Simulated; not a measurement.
# InBi: one candidate structure, part 2 of 2

Where does InBi go from the start given, nickel arsenide type (P6_3/mmc, No. 194)?

DFT PBE, scalar-relativistic, plane waves, PAW. Earlier steps stand in the parts before.

## Step 4: Relaxing cell and atoms

File input.yaml:

```yaml
crystal:
  lattice:
    - [4.6571362587, 0.0, 0.0]
    - [-2.3285681293, 4.0331983089, 0.0]
    - [0.0, 0.0, 6.8881740448]
  atoms:
    - { symbol: In, position: [0.0, 0.0, 0.0] }
    - { symbol: In, position: [0.0, 0.0, 0.5] }
    - { symbol: Bi, position: [0.3333333333, 0.6666666667, 0.25] }
    - { symbol: Bi, position: [0.6666666667, 0.3333333333, 0.75] }
basis:
  ecutwfc: 420
kpoints:
  mp_grid: { grid: [12, 12, 8] }
hamiltonian:
  xc: pbe
scf:
  occupations: { method: gaussian, width: 0.1 }
output:
  forces: true
  stress: true
  eigenvalues: true
relax:
  adjacent_minimum: "off"
  f_tol: 0.01
  max_steps: 80
  cell: { stress_tol: 0.05 }
```

Run with:

```console
$ dft run input.yaml --threads 1 --pin off --max-ram 2560MiB --backend cpu --events-out ev --progress --plain --runs-dir out
```

Standard output:

```text
Warning: RAYON_NUM_THREADS=1 ignored (pool sized by the plan → 1); use --threads N
Engine: dft, aarch64-unknown-linux-gnu
Pseudopotentials: kind: paw
Pseudopotential: In, paw, valence charge 13, recommended cutoff 420 eV (normal), In.paw
Pseudopotential: Bi, paw, valence charge 15, recommended cutoff 420 eV (normal), Bi.paw
Functional definition: PBE
  parameter kappa = 0.804
  parameter beta = 0.06672455060314922
  exchange = pbe_x(kappa = kappa, mu = beta*pi^2/3)
  correlation = pbe_c(beta = beta)
Crystal: 4 atoms, lattice volume = 129.382 Å³
Basis set: ecut = 420 eV, 2525 PW (Γ), exchange–correlation on 64×64×96 points (8 copies of the dense FFT grid, shifted against one another)
Bands: 34, of which v1, the nominal top of the filled ones, is band 28 counted from 1 (27 counted from 0)
Symmetry: 24 space group operations
Space group: P63/mmc (ITA 194), of the structure as read, at distance tolerance 5.1e-5 Å
k-points: 95 of 1152
Non-local potential: In, projectors of the file, l = 0: 2, l = 1: 2, l = 2: 2, l = 3: 2
Non-local potential: Bi, projectors of the file, l = 0: 2, l = 1: 2, l = 2: 2, l = 3: 2
PAW form: soft (Blöchl's): semilocal exchange-correlation on the pseudo side does not see the compensation charge
PAW one-centre angular grid: In, 590 points (default); XC on 64 Gauss nodes
PAW one-centre angular grid: Bi, 590 points (default); XC on 64 Gauss nodes
Initial density: superposition of atomic densities (neutral atoms: chi_scale 0, normalization atom), corrected by the library's trained network
Initial wavefunctions: pseudopotential atomic-orbital guess
Functional: x = pbe(κ = 0.804, μ = 0.2195149727645171), c = pbe(β = 0.06672455060314922)
SCF iter   1: F=—  HF=-35988.454896 eV  |F-HF|=—  |Δ(HF+E_count)|=         —  Δρ=8.68e-4  dr2=1.09e-3  ethr=1.77e-3  ⟨swp⟩=6.6  Hψ=14498  notcnv=0  defer=3
preconditioner: auto → LDOS  [metal: Δε(μ)=0.020 eV  Ē_g=17.438 eV  σ=0.100 eV  W_gap=0.11  n_scr=22 (ndim 8)  ℏωp=24.4 eV  f_vac=0.019  D(μ)=2.00/eV (n_scr^D=8)  β→1.0]
SCF iter   2: F=—  HF=-35988.453806 eV  |F-HF|=—  |Δ(HF+E_count)|=   1.09e-3  Δρ=3.61e-4  dr2=1.35e-4  ethr=1.95e-6  ⟨swp⟩=2.1  Hψ=6664  notcnv=0  defer=4
SCF iter   3: F=—  HF=-35988.453797 eV  |F-HF|=—  |Δ(HF+E_count)|=   8.57e-6  Δρ=2.48e-4  dr2=5.78e-5  ethr=2.40e-7  ⟨swp⟩=2.0  Hψ=5772  notcnv=0  defer=4
SCF iter   4: F=—  HF=-35988.453748 eV  |F-HF|=—  |Δ(HF+E_count)|=   4.95e-5  Δρ=2.45e-5  dr2=5.34e-7  ethr=1.03e-7  ⟨swp⟩=2.2  Hψ=5351  notcnv=0  defer=4
SCF iter   5: F=—  HF=-35988.453748 eV  |F-HF|=—  |Δ(HF+E_count)|=   4.06e-7  Δρ=1.10e-5  dr2=1.96e-7  ethr=9.54e-10  ⟨swp⟩=2.0  Hψ=5789  notcnv=0  defer=4
SCF iter   6: F=-35988.453748 eV  HF=-35988.453748 eV  |F-HF|=3.49e-9  |Δ(HF+E_count)|=   5.52e-8  Δρ=1.56e-6  dr2=2.24e-9  ethr=1.79e-10  ⟨swp⟩=9.0  Hψ=14741  notcnv=0
SCF 1 converged in 6 iterations: F = -35988.453748 eV  dr2 = 2.24e-9
relax step   1: F+E_penalty+E_count = -35988.45374812 eV  Δ(F+E_penalty+E_count) = +0.000e0 eV  max|allowed force component| = 4.163e-17 eV/Å  Δτ_max = 0.0000 Å  P = +0.145 GPa  Ω = 129.382 Å³  (6 SCF iters, dr2 threshold 1.00e-7 eV, accepted)
Crystal: 4 atoms, lattice volume = 129.846 Å³
Basis set: ecut = 420 eV, 2537 PW (Γ), exchange–correlation on 64×64×96 points (8 copies of the dense FFT grid, shifted against one another)
Initial density: handed on by an earlier stage of this run
Initial wavefunctions: those handed on with the density
iter 1 solved again at ethr=2.38e-7 eV; its pass at ethr=3.10e-3 eV (dr2=1.33e-4 eV) is discarded
SCF iter   1: F=—  HF=-35988.457913 eV  |F-HF|=—  |Δ(HF+E_count)|=         —  Δρ=2.82e-4  dr2=1.67e-4  ethr=2.38e-7  ⟨swp⟩=2.9  Hψ=19065  notcnv=0
preconditioner: auto → LDOS  [metal: Δε(μ)=0.008 eV  Ē_g=17.428 eV  σ=0.100 eV  W_gap=0.05  n_scr=22 (ndim 8)  ℏωp=24.4 eV  f_vac=0.018  D(μ)=2.08/eV (n_scr^D=8)  β→1.0]
SCF iter   2: F=—  HF=-35988.457865 eV  |F-HF|=—  |Δ(HF+E_count)|=   4.80e-5  Δρ=5.41e-5  dr2=2.60e-6  ethr=2.38e-7  ⟨swp⟩=2.0  Hψ=3894  notcnv=0
SCF iter   3: F=—  HF=-35988.457868 eV  |F-HF|=—  |Δ(HF+E_count)|=   2.99e-6  Δρ=2.02e-5  dr2=5.90e-7  ethr=7.14e-10  ⟨swp⟩=7.3  Hψ=15592  notcnv=0
SCF iter   4: F=-35988.457867 eV  HF=-35988.457868 eV  |F-HF|=7.02e-8  |Δ(HF+E_count)|=   1.07e-7  Δρ=8.51e-6  dr2=7.61e-8  ethr=7.14e-10  ⟨swp⟩=5.9  Hψ=12724  notcnv=0
SCF 2 converged in 4 iterations: F = -35988.457867 eV  dr2 = 7.61e-8
relax step   2: F+E_penalty+E_count = -35988.45786745 eV  Δ(F+E_penalty+E_count) = -4.119e-3 eV  max|allowed force component| = 6.245e-17 eV/Å  Δτ_max = 0.0000 Å  P = -0.048 GPa  Ω = 129.846 Å³  energy of the carried Pulay correction = -9.837e-5 eV  (4 SCF iters, dr2 threshold 4.00e-7 eV, accepted)
Crystal: 4 atoms, lattice volume = 129.683 Å³
iter 1 solved again at ethr=1.98e-6 eV; its pass at ethr=3.10e-3 eV (dr2=1.11e-3 eV) is discarded
SCF iter   1: F=—  HF=-35988.466635 eV  |F-HF|=—  |Δ(HF+E_count)|=         —  Δρ=7.86e-4  dr2=1.01e-3  ethr=1.98e-6  ⟨swp⟩=2.5  Hψ=19603  notcnv=0
preconditioner: auto → LDOS  [metal: Δε(μ)=0.022 eV  Ē_g=17.428 eV  σ=0.100 eV  W_gap=0.13  n_scr=34 (ndim 8)  ℏωp=24.4 eV  f_vac=0.015  D(μ)=2.13/eV (n_scr^D=8)  β→1.0]
SCF iter   2: F=—  HF=-35988.466552 eV  |F-HF|=—  |Δ(HF+E_count)|=   8.30e-5  Δρ=1.49e-4  dr2=2.33e-5  ethr=1.80e-6  ⟨swp⟩=2.0  Hψ=3820  notcnv=0
SCF iter   3: F=—  HF=-35988.466571 eV  |F-HF|=—  |Δ(HF+E_count)|=   1.95e-5  Δρ=7.53e-5  dr2=6.05e-6  ethr=4.15e-8  ⟨swp⟩=2.0  Hψ=5909  notcnv=0
SCF iter   4: F=—  HF=-35988.466569 eV  |F-HF|=—  |Δ(HF+E_count)|=   2.38e-6  Δρ=1.48e-5  dr2=2.10e-7  ethr=1.08e-8  ⟨swp⟩=2.0  Hψ=5887  notcnv=0
SCF iter   5: F=-35988.466569 eV  HF=-35988.466569 eV  |F-HF|=9.50e-9  |Δ(HF+E_count)|=   3.34e-8  Δρ=3.56e-6  dr2=9.38e-9  ethr=3.68e-10  ⟨swp⟩=6.3  Hψ=12913  notcnv=0
SCF 3 converged in 5 iterations: F = -35988.466569 eV  dr2 = 9.38e-9
relax step   3: F+E_penalty+E_count = -35988.46656873 eV  Δ(F+E_penalty+E_count) = -8.701e-3 eV  max|allowed force component| = 3.123e-17 eV/Å  Δτ_max = 0.0000 Å  P = -0.133 GPa  Ω = 129.683 Å³  energy of the carried Pulay correction = -6.822e-5 eV  (5 SCF iters, dr2 threshold 2.06e-7 eV, accepted)
[... from here on, the SCF cycles and remarks between the steps are left out ...]
relax step   4: F+E_penalty+E_count = -35988.47618923 eV  Δ(F+E_penalty+E_count) = -9.621e-3 eV  max|allowed force component| = 9.021e-17 eV/Å  Δτ_max = 0.0000 Å  P = +0.058 GPa  Ω = 128.147 Å³  energy of the carried Pulay correction = +2.458e-4 eV  (6 SCF iters, dr2 threshold 1.74e-7 eV, accepted)
relax step   5: F+E_penalty+E_count = -35988.48205938 eV  Δ(F+E_penalty+E_count) = -5.870e-3 eV  max|allowed force component| = 5.782e-17 eV/Å  Δτ_max = 0.0000 Å  P = +0.095 GPa  Ω = 127.370 Å³  energy of the carried Pulay correction = +4.053e-4 eV  (6 SCF iters, dr2 threshold 7.48e-8 eV, accepted)
relax step   6: F+E_penalty+E_count = -35988.47457874 eV  Δ(F+E_penalty+E_count) = +7.481e-3 eV  max|allowed force component| = 6.361e-17 eV/Å  Δτ_max = 0.0000 Å  P = +0.095 GPa  Ω = 126.214 Å³  energy of the carried Pulay correction = +6.438e-4 eV  (6 SCF iters, dr2 threshold 8.52e-8 eV, rejected (line search))
relax step   7: F+E_penalty+E_count = -35988.48255709 eV  Δ(F+E_penalty+E_count) = -4.977e-4 eV  max|allowed force component| = 2.776e-17 eV/Å  Δτ_max = 0.0000 Å  P = +0.022 GPa  Ω = 127.487 Å³  energy of the carried Pulay correction = +3.794e-4 eV  (9 SCF iters, accepted)
relax step   8: F+E_penalty+E_count = -35988.48321154 eV  Δ(F+E_penalty+E_count) = -6.544e-4 eV  max|allowed force component| = 1.619e-17 eV/Å  Δτ_max = 0.0000 Å  P = -0.033 GPa  Ω = 127.332 Å³  energy of the carried Pulay correction = +4.097e-4 eV  (6 SCF iters, dr2 threshold 1.79e-8 eV, accepted)
relax step   9: F+E_penalty+E_count = -35988.48321724 eV  Δ(F+E_penalty+E_count) = -5.698e-6 eV  max|allowed force component| = 5.320e-17 eV/Å  Δτ_max = 0.0000 Å  P = -0.002 GPa  Ω = 127.320 Å³  energy of the carried Pulay correction = +4.129e-4 eV  (5 SCF iters, dr2 threshold 7.63e-9 eV, accepted)
relax step  10: F+E_penalty+E_count = -35988.48624350 eV  Δ(F+E_penalty+E_count) = -3.026e-3 eV  max|allowed force component| = 5.320e-17 eV/Å  Δτ_max = 0.0000 Å  P = +0.060 GPa  Ω = 127.320 Å³  stress off target by 2.18e-1 GPa  SCF on the basis re-selected at this cell (its energy is not comparable with the rows above)  (7 SCF iters)
relax step  11: F+E_penalty+E_count = -35988.48768157 eV  Δ(F+E_penalty+E_count) = -1.438e-3 eV  max|allowed force component| = 7.401e-17 eV/Å  Δτ_max = 0.0000 Å  P = +0.033 GPa  Ω = 127.233 Å³  energy of the carried Pulay correction = +1.723e-5 eV  (5 SCF iters, dr2 threshold 1.19e-7 eV, accepted)
relax step  12: F+E_penalty+E_count = -35988.48774660 eV  Δ(F+E_penalty+E_count) = -6.504e-5 eV  max|allowed force component| = 9.252e-17 eV/Å  Δτ_max = 0.0000 Å  P = +0.003 GPa  Ω = 127.244 Å³  energy of the carried Pulay correction = +1.419e-5 eV  (5 SCF iters, dr2 threshold 1.83e-8 eV, accepted)
relax step  13: F+E_penalty+E_count = -35988.48777335 eV  Δ(F+E_penalty+E_count) = -2.674e-5 eV  max|allowed force component| = 9.946e-17 eV/Å  Δτ_max = 0.0000 Å  P = -0.000 GPa  Ω = 127.287 Å³  energy of the carried Pulay correction = +5.376e-6 eV  (6 SCF iters, accepted)
iter 1 solved again at ethr=9.16e-8 eV; its pass at ethr=3.10e-3 eV (dr2=5.13e-5 eV) is discarded
SCF iter   1: F=—  HF=-35988.487676 eV  |F-HF|=—  |Δ(HF+E_count)|=         —  Δρ=6.90e-5  dr2=1.80e-7  ethr=9.16e-8  ⟨swp⟩=3.1  Hψ=24005  notcnv=0
SCF iter   2: F=—  HF=-35988.487752 eV  |F-HF|=—  |Δ(HF+E_count)|=   7.55e-5  Δρ=3.51e-5  dr2=4.86e-8  ethr=3.21e-10  ⟨swp⟩=2.1  Hψ=4424  notcnv=0
SCF iter   3: F=—  HF=-35988.487771 eV  |F-HF|=—  |Δ(HF+E_count)|=   1.95e-5  Δρ=5.58e-7  dr2=1.67e-10  ethr=8.68e-11  ⟨swp⟩=2.1  Hψ=4531  notcnv=0
SCF iter   4: F=-35988.487771 eV  HF=-35988.487771 eV  |F-HF|=8.29e-10  |Δ(HF+E_count)|=  2.76e-10  Δρ=2.89e-7  dr2=1.87e-11  ethr=1.00e-12  ⟨swp⟩=7.0  Hψ=16437  notcnv=0
SCF 14 converged in 4 iterations: F = -35988.487771 eV  dr2 = 1.87e-11
relax step  14: F+E_penalty+E_count = -35988.48777113 eV  Δ(F+E_penalty+E_count) = +2.220e-6 eV  max|allowed force component| = 1.087e-16 eV/Å  Δτ_max = 0.0000 Å  P = -0.001 GPa  Ω = 127.287 Å³  stress off target by 1.16e-3 GPa  SCF on the basis re-selected at this cell (its energy is not comparable with the rows above)  (4 SCF iters)
basis re-selected at this cell: Δ(F+E_penalty+E_count) = +2.220e-6 eV, ΔP = -0.001 GPa vs the last step (what re-selecting the basis moved, of the pressure what is left beyond the Pulay correction that the steps carried, after the strain that the cell walked since its last selection, with what the two solves' SCF thresholds leave and, on support functions, any second-order correction that the steps lacked; it is no measure of the basis error at this ecutwfc). This SCF's stress stands 1.16e-3 GPa from its target on what of the cell is left free (relax.cell.stress_tol is 5.00e-2 GPa) and its largest allowed force component is 1.09e-16 eV/Å (relax.f_tol is 1.00e-2 eV/Å): within both
SCF converged after 4 iterations
Free energy (F): -35988.487771 eV
Harris-Foulkes:  -35988.487771 eV  (|F-HF|=8.29e-10)
Internal energy: -35988.478572 eV  (E = F + TS)
E sigma→0 (E₀):  -35988.483172 eV
Entropy (-TS):   -0.009199 eV (-2.300 meV/atom)
Fermi energy:    9.298911 eV
--- Per-component energies (eV) ---
  E_band       = -295.483265
  E_kinetic    = 1087.008853
  E_local      = -5421.686742  (includes V_loc(G=0)·N_el)
  E_nonlocal   = 1851.177099
  E_hartree    = 1923.652055
  E_xc         = -732.504229
  E_vxc        = -486.029819  (∫ρ·V_xc dr)
  E_paw        = -29632.781947  (= ΣΔE_a)
  E_vpaw       = -1173.255763  (= ΣTr[D̂ρ^β])
  E_aug_tail   = -0.000809  (compensation charges beyond the density's cutoff)
  E_ewald      = -5063.342852
  E_smearing   = -0.009199  (= −TS)
  E_closure    = 0.000000  (closes the sum)
  Σ components = -35988.487771   (vs F -35988.487771, Δ=0.00e0)
--- Forces (eV/Å), atoms counted from 1 ---
  atom   1  In     0.00000000    -0.00000000     0.00000000
  atom   2  In    -0.00000000     0.00000000     0.00000000
  atom   3  Bi     0.00000000     0.00000000     0.00000000
  atom   4  Bi    -0.00000000    -0.00000000     0.00000000
  max |Σ_I F_I| component: 1.85e-17 eV/Å
--- Stress (GPa, compression-positive) ---
       -0.001158      -0.000000      -0.000000
       -0.000000      -0.001158       0.000000
       -0.000000       0.000000       0.000033
  P = ⅓ Tr σ = -0.0008 GPa (-0.008 kbar)
--- Band table (eV; the first three rows and the last of 95) ---
  k-point 0: bands = ["-13.2888", "-13.2888", "-13.2872", "-13.2872", "-13.2786", "-13.2786", "-13.2706", "-13.2706", "-13.2664", "-13.2615", "-5.1861", "-5.1861", "-5.1817", "-5.1517", "-5.1517", "-5.1361", "-5.1361", "-5.1238", "-5.1238", "-5.1075", "-2.5070", "-1.5839", "2.7860", "6.8890", "8.4771", "9.6683", "9.6683", "10.1820", "10.1820", "11.1697", "13.2666", "13.2666", "13.6419", "13.6424"]
  k-point 1: bands = ["-13.2887", "-13.2887", "-13.2872", "-13.2872", "-13.2783", "-13.2783", "-13.2709", "-13.2709", "-13.2662", "-13.2617", "-5.1848", "-5.1848", "-5.1789", "-5.1530", "-5.1530", "-5.1358", "-5.1358", "-5.1244", "-5.1244", "-5.1102", "-2.4808", "-1.6335", "2.9023", "6.5220", "8.8064", "9.6875", "9.6875", "10.1628", "10.1628", "11.1253", "13.2561", "13.2561", "13.6041", "13.6041"]
  k-point 2: bands = ["-13.2885", "-13.2885", "-13.2874", "-13.2874", "-13.2774", "-13.2774", "-13.2718", "-13.2718", "-13.2656", "-13.2622", "-5.1809", "-5.1809", "-5.1706", "-5.1565", "-5.1565", "-5.1346", "-5.1346", "-5.1260", "-5.1260", "-5.1181", "-2.4036", "-1.7648", "3.2322", "5.8191", "9.3939", "9.7425", "9.7425", "10.1076", "10.1076", "10.9882", "13.2403", "13.2403", "13.5082", "13.5082"]
  k-point 94: bands = ["-13.2803", "-13.2803", "-13.2802", "-13.2802", "-13.2786", "-13.2786", "-13.2769", "-13.2769", "-13.2530", "-13.2530", "-5.2285", "-5.2285", "-5.1847", "-5.1847", "-5.1279", "-5.1279", "-5.1244", "-5.1244", "-5.1229", "-5.1229", "-0.8905", "-0.8905", "3.9524", "3.9524", "5.9262", "5.9262", "8.9909", "8.9909", "9.1264", "9.1264", "10.6958", "10.6958", "15.5324", "15.5324"]
--- Relaxed structure (12 steps of the walk, 11 accepted, 2 SCFs on fresh bases) ---
  F+E_penalty+E_count = -35988.48777113 eV   max|allowed force component| = 1.087e-16 eV/Å   (the final SCF, on the basis selected at the relaxed cell)
  cell:  # Å, volume = 127.2868 Å³
    - [4.307242626587935, -2.669873964490798e-11, 0.0]
    - [-2.153621313270846, 3.7301815349017122, 0.0]
    - [0.0, 0.0, 7.9223502429630335]
  atoms:
    - { symbol: In, position: [1.1064976494428363e-34, -4.5700087148677326e-35, -1.0566894757524879e-35] }
    - { symbol: In, position: [1.1913529000969728e-34, -2.7544406267466886e-35, 0.5] }
    - { symbol: Bi, position: [0.33333333333333326, 0.6666666666666667, 0.25] }
    - { symbol: Bi, position: [0.6666666666666666, 0.3333333333333333, 0.7500000000000001] }
```

It took 5.4 min on 1 thread of Arm Neoverse V1, shared host; peak memory 0.6 GiB.

Relaxation path:

```
step  energy from step 1 (eV/cell)  largest force component (eV/Å)  pressure (GPa)  volume (Å³)
   1                        0.0000                          0.0000            0.14       129.38
   2                       -0.0041                          0.0000           -0.05       129.85
   3                       -0.0128                          0.0000           -0.13       129.68
   4                       -0.0224                          0.0000            0.06       128.15
   5                       -0.0283                          0.0000            0.10       127.37
   6                       -0.0208                          0.0000            0.10       126.21
   7                       -0.0288                          0.0000            0.02       127.49
   8                       -0.0295                          0.0000           -0.03       127.33
   9                       -0.0295                          0.0000            0.00       127.32
  10                       -0.0325                          0.0000            0.06       127.32
  11                       -0.0339                          0.0000            0.03       127.23
  12                       -0.0340                          0.0000            0.00       127.24
  13                       -0.0340                          0.0000            0.00       127.29
  14                       -0.0340                          0.0000            0.00       127.29
```

Step 1 is the start. Steps 10, 14 each repeat the geometry before them on a plane-wave basis chosen anew, so the energy can jump there without any move. Step 6 was tried and not accepted.

|  | before | after | change |
| --- | --- | --- | --- |
| a (Å) | 4.657 | 4.307 | -7.5 % |
| b (Å) | 4.657 | 4.307 | -7.5 % |
| c (Å) | 6.888 | 7.922 | +15.0 % |
| volume (Å³/atom) | 32.35 | 31.82 | -1.6 % |
| shortest distance (Å) | 3.193 | 3.179 | -0.4 % |
| space group (0.01 Å) | P6_3/mmc | P6_3/mmc | same |

The run keeps the 24 symmetry operations of the start, so it could not have lowered the symmetry.

## Step 5: Results

This closing draws on all 2 parts. Changes of volume or cell count from the first structure of part 1.

Formation energies count from the elements, computed with the same settings in runs not shown here.

| quantity | value |
| --- | --- |
| cell | a = 4.307 Å, b = 4.307 Å, c = 7.922 Å, α = 90.00°, β = 90.00°, γ = 120.00° |
| space group | P6_3/mmc (No. 194) |
| volume | 31.82 Å³/atom |
| gap on the mesh | none (metal) |
| formation energy from the elements | +0.077 eV/atom |

The space group stayed P6_3/mmc, and from the first guess the volume went from 37.23 to 31.82 Å³/atom. The formation energy of +0.08 eV/atom is positive, so the elements lie lower than this structure; another structure of the compound can lie lower. Spin-orbit coupling is left out for Bi.
